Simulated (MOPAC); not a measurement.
# PM7 run of C2H2FI (SMILES F/C=C\I)

Aim: the vertical ionisation energy of C2H2FI at PM7, from 2 runs. 

The calculation is run with MOPAC 23.2.5.

21 further runs of the same task are left out: 21 set aside as unsound or not needed.

## Step 1: Starting point

The species is C2H2FI (6 atoms), meant as a singlet with charge 0. SMILES: `F/C=C\I`. Geometry: optimised at PM7.

Bond lengths: F1–C2 1.326 Å, C2–C3 1.332 Å, C3–I4 2.097 Å, C2–H5 1.096 Å, C3–H6 1.084 Å. Angles: F1–C2–C3 121.6°, C2–C3–I4 124.8°, F1–C2–H5 112.8°, C3–C2–H5 125.6°, C2–C3–H6 123.3°, I4–C3–H6 112.0°.

## Step 2: The harmonic vibrations at PM7

The input, run.mop:

```
FORCE THERMO(298,398,100) PM7 AUX(PRECISION=6) THREADS=1
C2H2FI charge 0

F      0.578020 +1    -0.805963 +1    -1.404273 +1
C      0.689687 +1    -0.021924 +1    -0.340909 +1
C     -0.343831 +1     0.209331 +1     0.466988 +1
I     -2.263623 +1    -0.595610 +1     0.212541 +1
H      1.698438 +1     0.390589 +1    -0.221986 +1
H     -0.283594 +1     0.844770 +1     1.342675 +1
```

Launch:

```
$ mopac run.mop
```

run.out:

```text
MOPAC v23.2.5
PM7 CALCULATION RESULTS
[...]
           Empirical Formula: C2 H2 F I  =     6 atoms
      MOLECULAR POINT GROUP   :   Cs
[...]
 DIPOLE           X         Y         Z       TOTAL
 POINT-CHG.     1.890    -0.972    -0.000     2.126
 HYBRID        -0.062    -0.635    -0.000     0.638
 SUM            1.829    -1.607    -0.000     2.435
          GRADIENT NORM =   0.13142
[...]
          ZERO POINT ENERGY      21.211 KCAL/MOL
[...]
 FREQUENCY           170.80         C 3 -- I 4         +20.5% (198.7%)     12.4%
[...]
 FREQUENCY           359.03         C 2 -- C 3         +39.8% (130.6%)      0.0%
[...]
 FREQUENCY          1419.85         F 1 -- C 2         +32.0% ( 82.7%)     95.8%
[...]
 FREQUENCY          1922.65         C 2 -- C 3         +38.8% ( 98.3%)     99.4%
[...]
 FREQUENCY          2700.62         C 2 -- H 5         +91.0% ( 97.3%)     99.9%
[...]
 FREQUENCY          2735.13         C 3 -- H 6         +92.1% ( 97.2%)     99.8%
[...]
   TEMP. (K)   PARTITION FUNCTION   H.O.F.    ENTHALPY  HEAT CAPACITY ENTROPY
                                   KCAL/MOL   CAL/MOLE    CAL/K/MOL  CAL/K/MOL
 298.00  VIB.     0.2493D+01                   884.1260     6.8950     4.7825
         ROT.     0.1283D+06                   888.2803     2.9808    26.3546
         INT.     0.3199D+06                  1772.4063     9.8758    31.1370
         TRA.     0.2180D+28                  1480.4672     4.9680    41.3313
         TOT.                      -13.968    3252.8735    14.8438    72.4684
 298.00  VIB.     0.2493D+01                   884.1260     6.8950     4.7825
         ROT.     0.1283D+06                   888.2803     2.9808    26.3546
[...]
           FORCE CONSTANT IN CARTESIAN COORDINATES (Millidynes/A)
    ATOM   CHEMICAL       X               Y               Z
   NUMBER   SYMBOL  FORCE CONSTANT  FORCE CONSTANT  FORCE CONSTANT
      1       F        9.686646        0.935538        0.283103
      2       C       12.782808       13.139602        2.053750
      3       C        8.411708       11.930820        1.557431
      4       I        0.819917        3.181242        0.103083
      5       H        1.383324        3.604688        0.343644
      6       H        4.154557        0.894379        0.349505
[...]
 * JOB ENDED NORMALLY *
[...]
```

It took 0.1 s on 1 thread of Arm Neoverse V1, shared host.

## Step 3: The doublet cation: the energy at PM7

The input, calc.mop:

```
PM7 DISP 1SCF CHARGE=1 DOUBLET AUX(PRECISION=9) THREADS=1
PM7 energy

F      0.578020 1    -0.805963 1    -1.404273 1
C      0.689687 1    -0.021924 1    -0.340909 1
C     -0.343831 1     0.209331 1     0.466988 1
I     -2.263623 1    -0.595610 1     0.212541 1
H      1.698438 1     0.390589 1    -0.221986 1
H     -0.283594 1     0.844770 1     1.342675 1
```

Launch:

```
$ mopac calc.mop
```

calc.out:

```text
MOPAC v23.2.5
PM7 CALCULATION RESULTS
[...]
           Empirical Formula: C2 H2 F I  =     6 atoms
      MOLECULAR POINT GROUP   :   Cs
[...]
     SCF FIELD WAS ACHIEVED
[...]
                              SUM =        188.45672 KCAL/MOL = FINAL HEAT OF FORMATION
          TOTAL ENERGY            =       -952.14744 EV
          ELECTRONIC ENERGY       =      -2233.96101 EV
          CORE-CORE REPULSION     =       1281.81357 EV
          COSMO AREA              =        111.97 SQUARE ANGSTROMS
          COSMO VOLUME            =         99.51 CUBIC ANGSTROMS
          IONIZATION POTENTIAL    =         14.313557 EV
          ALPHA SOMO LUMO (EV)    =        -14.314 -4.899
          BETA  SOMO LUMO (EV)    =        -14.387 -8.566
          NO. OF ALPHA ELECTRONS  =         12
          NO. OF BETA  ELECTRONS  =         11
          MOLECULAR WEIGHT        =        171.9407         POINT GROUP:  Cs
[...]
                             CARTESIAN COORDINATES
   1    F        0.578020000    -0.805963000    -1.404273000
   2    C        0.689687000    -0.021924000    -0.340909000
   3    C       -0.343831000     0.209331000     0.466988000
   4    I       -2.263623000    -0.595610000     0.212541000
   5    H        1.698438000     0.390589000    -0.221986000
   6    H       -0.283594000     0.844770000     1.342675000
           Empirical Formula: C2 H2 F I  =     6 atoms
      MOLECULAR POINT GROUP   :   Cs
[...]
              NET ATOMIC CHARGES AND DIPOLE CONTRIBUTIONS
  ATOM NO.   TYPE          CHARGE      No. of ELECS.   s-Pop       p-Pop       d-Pop
    1          F          -0.129273        7.1293     1.96779     5.16148
    2          C           0.248944        3.7511     1.15547     2.59559
    3          C          -0.500400        4.5004     1.13748     3.36292
    4          I           0.952182        6.0478     1.92303     4.11584     0.00895
    5          H           0.206210        0.7938     0.79379
    6          H           0.222336        0.7777     0.77766
 DIPOLE           X         Y         Z       TOTAL
 POINT-CHG.    -0.119     0.978     1.446     1.749
 HYBRID         0.551     0.064    -0.166     0.579
 SUM            0.432     1.041     1.280     1.706
[...]
                    (S**2)  =    0.762569
[...]
 * JOB ENDED NORMALLY *
[...]
```

It took 0.04 s on 1 thread of Arm Neoverse V1, shared host.

## Step 4: What came out

Level: PM7.

| quantity | value |
| --- | --- |
| run 2, PM7: heat of formation | -14.0 kcal/mol |
| run 2, PM7: lowest harmonic wavenumber | 171 cm⁻¹ |
| run 2, PM7: highest harmonic wavenumber | 2735 cm⁻¹ |
| run 2, PM7: zero-point energy | 88.7 kJ/mol |
| doublet cation: total energy | -34.99077 Eh |
| doublet cation: HOMO energy (over α and β) | -14.31 eV |
| doublet cation: LUMO energy (over α and β) | -8.57 eV |
| doublet cation: dispersion energy | -0.70 kJ/mol |
| doublet cation: heat of formation | 188.5 kcal/mol |
| doublet cation: ⟨S²⟩ | 0.763 |
| vertical ionisation energy (to the doublet cation) | 8.778 eV |

Removing an electron at fixed nuclei costs 8.78 eV (202 kcal/mol). All 12 modes (run 2, PM7) are real, so the shape is a minimum at this level.
